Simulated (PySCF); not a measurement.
# 1-(trimethylsilyl)propyne: runs on many settings, part 3 of 3

PySCF 2.14.0. Atoms count from 0.

## 6. Spin-spin couplings: WP04/6-31++G**

Job settings and geometry (Å):

```
{"job": {"kind": "j", "xc": "WP04", "basis": "6-31++G**", "scf": {"aux": "sto-3g", "max_cycle": 96}}, "charge": 0, "multiplicity": 1}
C      3.658745    -0.259105    -0.359734
C      2.510156    -0.178082    -0.245022
C      1.026186    -0.072606    -0.101311
Si    -0.815313     0.058461     0.078514
C     -1.639943    -0.731796    -1.448980
C     -1.340657    -0.865771     1.662116
C     -1.288061     1.901803     0.204738
H      4.059019     0.670663    -0.763577
H      3.908730    -1.075225    -1.037430
H      4.119517    -0.450697     0.609174
H     -1.363970    -1.777500    -1.545834
H     -2.723510    -0.682023    -1.387270
H     -1.339399    -0.228230    -2.362824
H     -1.062032    -1.914386     1.616046
H     -2.415478    -0.817175     1.813802
H     -0.864861    -0.439048     2.540057
H     -0.978539     2.446729    -0.681967
H     -0.811973     2.371359     1.060285
H     -2.361271     2.031623     0.313077
```

Method: WP04/6-31++G** indirect spin-spin coupling, non-relativistic, gas phase.

What it wrote:

```text
final grid: 143640 points
cycle   1  E = -540.3373109765  dE = -1.875e-01  |g| = 5.884e-01  |ddm| = 4.161e+01
cycle   2  E = -540.3126583843  dE =  2.465e-02  |g| = 7.056e-01  |ddm| = 5.701e+00
cycle   3  E = -540.2555505882  dE =  5.711e-02  |g| = 8.180e-01  |ddm| = 3.468e+00
cycle   4  E = -540.4592711164  dE = -2.037e-01  |g| = 1.167e-01  |ddm| = 2.151e+00
cycle   5  E = -540.4633681802  dE = -4.097e-03  |g| = 2.296e-02  |ddm| = 5.322e-01
cycle   6  E = -540.4635270712  dE = -1.589e-04  |g| = 5.371e-03  |ddm| = 8.817e-02
cycle   7  E = -540.4635351063  dE = -8.035e-06  |g| = 1.030e-03  |ddm| = 2.592e-02
cycle   8  E = -540.4635354415  dE = -3.352e-07  |g| = 3.022e-04  |ddm| = 6.765e-03
cycle   9  E = -540.4635354678  dE = -2.633e-08  |g| = 1.075e-04  |ddm| = 1.132e-03
cycle  10  E = -540.4635354709  dE = -3.101e-09  |g| = 3.959e-05  |ddm| = 4.371e-04
cycle  11  E = -540.4635354716  dE = -6.637e-10  |g| = 9.767e-06  |ddm| = 1.760e-04
converged SCF energy = -540.4635354716

Indirect spin-spin couplings (Hz)
  i      j    bonds     total        FC       PSO       DSO        SD
  0 C    1 C    1     78.444    81.353    -3.026     0.117         -
  0 C    2 C    2     -4.479    -5.450     1.109    -0.137         -
  0 C    3 Si   3     -2.627    -2.526    -0.078     0.039    -0.063
  0 C    4 C    4     -0.863    -0.847     0.019    -0.035         -
  0 C    5 C    4     -0.869    -0.853     0.019    -0.035         -
  0 C    6 C    4     -0.865    -0.849     0.019    -0.035         -
  0 C    7 H    1    162.931   161.992     0.135     0.804         -
  0 C    8 H    1    162.932   161.993     0.135     0.804         -
  0 C    9 H    1    163.140   162.205     0.133     0.803         -
  0 C   11 H    5     -0.503    -0.419     0.132    -0.216         -
  0 C   14 H    5     -0.511    -0.426     0.132    -0.216         -
  0 C   18 H    5     -0.505    -0.420     0.132    -0.216         -
  1 C    2 C    1    101.135    91.634     9.311     0.191         -
  1 C    3 Si   2     -2.698    -0.894    -0.985     0.011    -0.830
  1 C    4 C    3      3.200     3.244    -0.031    -0.012         -
  1 C    5 C    3      3.201     3.245    -0.032    -0.012         -
  1 C    6 C    3      3.199     3.243    -0.032    -0.012         -
  1 C    7 H    2    -51.968   -51.500     0.099    -0.568         -
  1 C    8 H    2    -51.957   -51.489     0.099    -0.568         -
  1 C    9 H    2    -51.786   -51.310     0.095    -0.571         -
  1 C   10 H    4     -0.327    -0.273    -0.062     0.008         -
  1 C   11 H    4      2.409     2.465     0.155    -0.211         -
  1 C   12 H    4     -0.326    -0.272    -0.061     0.007         -
  1 C   13 H    4     -0.324    -0.270    -0.063     0.009         -
  1 C   14 H    4      2.414     2.470     0.154    -0.211         -
  1 C   15 H    4     -0.325    -0.271    -0.064     0.009         -
  1 C   16 H    4     -0.327    -0.273    -0.062     0.008         -
  1 C   17 H    4     -0.330    -0.275    -0.063     0.009         -
  1 C   18 H    4      2.406     2.462     0.155    -0.211         -
  2 C    3 Si   1    -42.444   -44.125     1.789    -0.099    -0.009
  2 C    4 C    2     -0.480    -0.481     0.005    -0.004         -
  2 C    5 C    2     -0.493    -0.494     0.005    -0.004         -
  2 C    6 C    2     -0.487    -0.488     0.005    -0.004         -
  2 C    7 H    3     64.764    64.339     0.745    -0.319         -
  2 C    8 H    3     64.739    64.314     0.745    -0.319         -
  2 C    9 H    3     64.677    64.243     0.756    -0.321         -
  2 C   10 H    3     -0.180    -0.225     0.013     0.032         -
  2 C   11 H    3      3.450     3.666     0.158    -0.374         -
  2 C   12 H    3     -0.179    -0.223     0.014     0.030         -
  2 C   13 H    3     -0.177    -0.224     0.014     0.032         -
  2 C   14 H    3      3.431     3.646     0.159    -0.374         -
  2 C   15 H    3     -0.177    -0.224     0.014     0.033         -
  2 C   16 H    3     -0.172    -0.217     0.013     0.032         -
  2 C   17 H    3     -0.181    -0.227     0.014     0.032         -
  2 C   18 H    3      3.439     3.655     0.158    -0.374         -
  3 Si   4 C    1    -50.510   -49.917     0.829    -0.087    -1.335
  3 Si   5 C    1    -50.434   -49.839     0.828    -0.087    -1.336
  3 Si   6 C    1    -50.486   -49.892     0.829    -0.087    -1.336
  3 Si   7 H    4      8.466     8.424    -0.046     0.109    -0.021
  3 Si   8 H    4      8.459     8.417    -0.046     0.109    -0.021
  3 Si   9 H    4      8.443     8.401    -0.047     0.109    -0.021
  3 Si  10 H    2     -0.133    -0.167     0.077     0.084    -0.127
  3 Si  11 H    2     -6.120    -6.055    -0.017     0.091    -0.140
  3 Si  12 H    2     -0.141    -0.173     0.076     0.085    -0.128
  3 Si  13 H    2     -0.134    -0.167     0.076     0.084    -0.128
  3 Si  14 H    2     -6.090    -6.023    -0.017     0.091    -0.141
  3 Si  15 H    2     -0.137    -0.171     0.077     0.083    -0.127
  3 Si  16 H    2     -0.131    -0.164     0.077     0.084    -0.128
  3 Si  17 H    2     -0.129    -0.163     0.077     0.084    -0.127
  3 Si  18 H    2     -6.102    -6.036    -0.017     0.091    -0.141
  4 C    5 C    2      2.438     2.468    -0.013    -0.016         -
  4 C    6 C    2      2.445     2.475    -0.013    -0.017         -
  4 C    7 H    5      2.100     2.154     0.063    -0.117         -
  4 C    8 H    5      7.610     7.639     0.022    -0.051         -
  4 C    9 H    5      5.897     5.967     0.088    -0.158         -
  4 C   10 H    1    147.166   146.197     0.468     0.501         -
  4 C   11 H    1    144.953   143.965     0.488     0.501         -
  4 C   12 H    1    147.193   146.224     0.467     0.501         -
  4 C   13 H    3     -0.307    -0.304     0.015    -0.018         -
  4 C   14 H    3     -0.537    -0.528     0.021    -0.029         -
  4 C   15 H    3      3.090     3.299     0.182    -0.392         -
  4 C   16 H    3     -0.307    -0.303     0.014    -0.018         -
  4 C   17 H    3      3.088     3.298     0.182    -0.392         -
  4 C   18 H    3     -0.533    -0.524     0.021    -0.030         -
  5 C    6 C    2      2.431     2.461    -0.013    -0.016         -
  5 C    7 H    5      5.938     6.008     0.088    -0.158         -
  5 C    8 H    5      2.107     2.162     0.063    -0.117         -
  5 C    9 H    5      7.621     7.651     0.022    -0.052         -
  5 C   10 H    3     -0.304    -0.300     0.014    -0.018         -
  5 C   11 H    3     -0.532    -0.524     0.020    -0.029         -
  5 C   12 H    3      3.095     3.304     0.182    -0.392         -
  5 C   13 H    1    147.262   146.294     0.467     0.501         -
  5 C   14 H    1    144.937   143.948     0.488     0.501         -
  5 C   15 H    1    147.158   146.188     0.468     0.502         -
  5 C   16 H    3      3.095     3.304     0.182    -0.392         -
  5 C   17 H    3     -0.304    -0.301     0.015    -0.018         -
  5 C   18 H    3     -0.538    -0.529     0.021    -0.030         -
  6 C    7 H    5      7.605     7.635     0.021    -0.051         -
  6 C    8 H    5      5.921     5.991     0.088    -0.158         -
  6 C    9 H    5      2.097     2.152     0.063    -0.118         -
  6 C   10 H    3      3.091     3.300     0.182    -0.392         -
  6 C   11 H    3     -0.533    -0.524     0.021    -0.030         -
  6 C   12 H    3     -0.303    -0.300     0.015    -0.018         -
  6 C   13 H    3      3.083     3.292     0.182    -0.392         -
  6 C   14 H    3     -0.535    -0.526     0.020    -0.029         -
  6 C   15 H    3     -0.311    -0.308     0.014    -0.017         -
  6 C   16 H    1    147.126   146.157     0.468     0.502         -
  6 C   17 H    1    147.286   146.318     0.467     0.501         -
  6 C   18 H    1    144.993   144.005     0.488     0.501         -
  7 H    8 H    2    -80.731   -80.179     2.404    -2.956         -
  7 H    9 H    2    -80.761   -80.209     2.405    -2.957         -
  7 H   10 H    6     -0.267    -0.073     0.292    -0.486         -
  7 H   11 H    6      0.757     1.057     0.421    -0.722         -
  7 H   13 H    6     -0.663    -0.421     0.382    -0.624         -
  7 H   14 H    6      3.161     3.487     0.463    -0.790         -
  7 H   15 H    6     -0.550    -0.363     0.269    -0.456         -
  7 H   16 H    6     -0.583    -0.571    -0.089     0.077         -
  7 H   17 H    6     -0.592    -0.536     0.008    -0.064         -
  7 H   18 H    6      4.410     4.673     0.360    -0.622         -
  8 H    9 H    2    -80.731   -80.178     2.405    -2.957         -
  8 H   10 H    6     -0.579    -0.566    -0.089     0.077         -
  8 H   11 H    6      4.413     4.676     0.359    -0.622         -
  8 H   12 H    6     -0.583    -0.527     0.009    -0.065         -
  8 H   14 H    6      0.769     1.070     0.422    -0.722         -
  8 H   15 H    6     -0.263    -0.069     0.293    -0.488         -
  8 H   16 H    6     -0.549    -0.362     0.269    -0.456         -
  8 H   17 H    6     -0.670    -0.428     0.382    -0.624         -
  8 H   18 H    6      3.134     3.461     0.463    -0.790         -
  9 H   10 H    6     -0.548    -0.361     0.269    -0.456         -
  9 H   11 H    6      3.112     3.439     0.463    -0.789         -
  9 H   12 H    6     -0.666    -0.424     0.382    -0.624         -
  9 H   13 H    6     -0.581    -0.525     0.010    -0.066         -
  9 H   14 H    6      4.448     4.711     0.360    -0.623         -
  9 H   15 H    6     -0.579    -0.565    -0.087     0.074         -
  9 H   16 H    6     -0.272    -0.077     0.294    -0.488         -
  9 H   18 H    6      0.755     1.055     0.422    -0.722         -
 10 H   11 H    2    -13.759   -13.408     2.338    -2.689         -
 10 H   12 H    2    -13.176   -12.829     2.337    -2.684         -
 10 H   13 H    4      0.347     0.030    -0.426     0.743         -
 10 H   15 H    4     -0.873    -0.329     0.732    -1.276         -
 10 H   16 H    4     -0.877    -0.334     0.731    -1.275         -
 10 H   17 H    4      1.858     2.651     0.863    -1.655         -
 10 H   18 H    4     -0.912    -0.354     0.744    -1.303         -
 11 H   12 H    2    -13.727   -13.375     2.339    -2.690         -
 11 H   14 H    4      0.375     0.097    -0.377     0.654         -
 11 H   15 H    4     -0.915    -0.358     0.744    -1.301         -
 11 H   17 H    4     -0.917    -0.358     0.744    -1.302         -
 11 H   18 H    4      0.382     0.107    -0.373     0.649         -
 12 H   13 H    4     -0.874    -0.331     0.733    -1.276         -
 12 H   14 H    4     -0.919    -0.362     0.744    -1.301         -
 12 H   15 H    4      1.864     2.657     0.863    -1.655         -
 12 H   16 H    4      0.345     0.028    -0.427     0.743         -
 12 H   17 H    4     -0.872    -0.329     0.732    -1.276         -
 13 H   14 H    2    -13.719   -13.367     2.338    -2.690         -
 13 H   15 H    2    -13.153   -12.807     2.336    -2.682         -
 13 H   16 H    4      1.865     2.657     0.863    -1.655         -
 13 H   17 H    4     -0.872    -0.329     0.732    -1.275         -
 13 H   18 H    4     -0.920    -0.362     0.744    -1.302         -
 14 H   15 H    2    -13.707   -13.355     2.338    -2.689         -
 14 H   16 H    4     -0.915    -0.357     0.744    -1.302         -
 14 H   18 H    4      0.365     0.089    -0.375     0.652         -
 15 H   16 H    4     -0.881    -0.338     0.732    -1.275         -
 15 H   17 H    4      0.338     0.019    -0.429     0.748         -
 16 H   17 H    2    -13.163   -12.817     2.337    -2.684         -
 16 H   18 H    2    -13.710   -13.357     2.339    -2.691         -
 17 H   18 H    2    -13.693   -13.341     2.339    -2.691         -
```

It took 23 s on 1 thread of Intel Xeon 6975P-C, shared host; peak memory 0.5 GiB.

A normal end doesn't make this result sound: one atom of the first bond was moved so that the bond is 0.8 times as long; the state lies near a triplet instability (lowest triplet Hessian root 0.034 Eh), which can inflate the couplings, so they are set aside; the fitting basis sto-3g is not made for Coulomb and exchange fitting here. Its HOMO lies at -7.60 eV, against -9.70 eV in step 3 (wB97X/6-311G**), a different level, so the two don't compare directly.

## 7. Run by run: spin-spin couplings

Couplings (Hz), each a mean over the pairs like the one named, with basis size and wall time:

```csv
run,C1–C2,C0–H7,C4–H10,C2–Si3,C0–C1,Si3–C4,H7–H8,functions,time
wB97X/6-311G**,159.8,112.1,104.5,-94.0,65.0,-53.3,-14.0,206,57 s
HSE06/6-31++G**,140.1,150.1,135.3,-77.5,70.6,-57.7,-19.0,202,60 s
```

## 8. Results

The summary covers parts 1 to 3.

| quantity | value |
| --- | --- |
| largest coupling of the table (wB97X/6-311G**) | ¹J(C,C) C1–C2, 159.8 Hz |
| lowest singlet (LDA/cc-pVDZ) | 6.00 eV (207 nm), f = 0.000 |
| range of J(C1,C2), mean over like pairs | 140.1 to 159.8 Hz |
| property runs in this session | 5, of which 1 failed and 1 gave unsound results |

**Reading.** Single values in the summary come from the first sound run of each kind (LDA/cc-pVDZ; wB97X/6-311G**), which need not be the best level. Of the pairs tabulated at wB97X/6-311G**, C1–C2 couples most strongly (159.8 Hz; Fermi contact 153.2 Hz). The lowest singlet, at 6.00 eV, is HOMO→LUMO 0.41, HOMO−1→LUMO+1 0.40 and is dark. The coupling C1–C2, as a mean over pairs of its kind, runs from 140.1 Hz (HSE06/6-31++G**) to 159.8 Hz (wB97X/6-311G**). Couplings from bases without tight functions are rough.
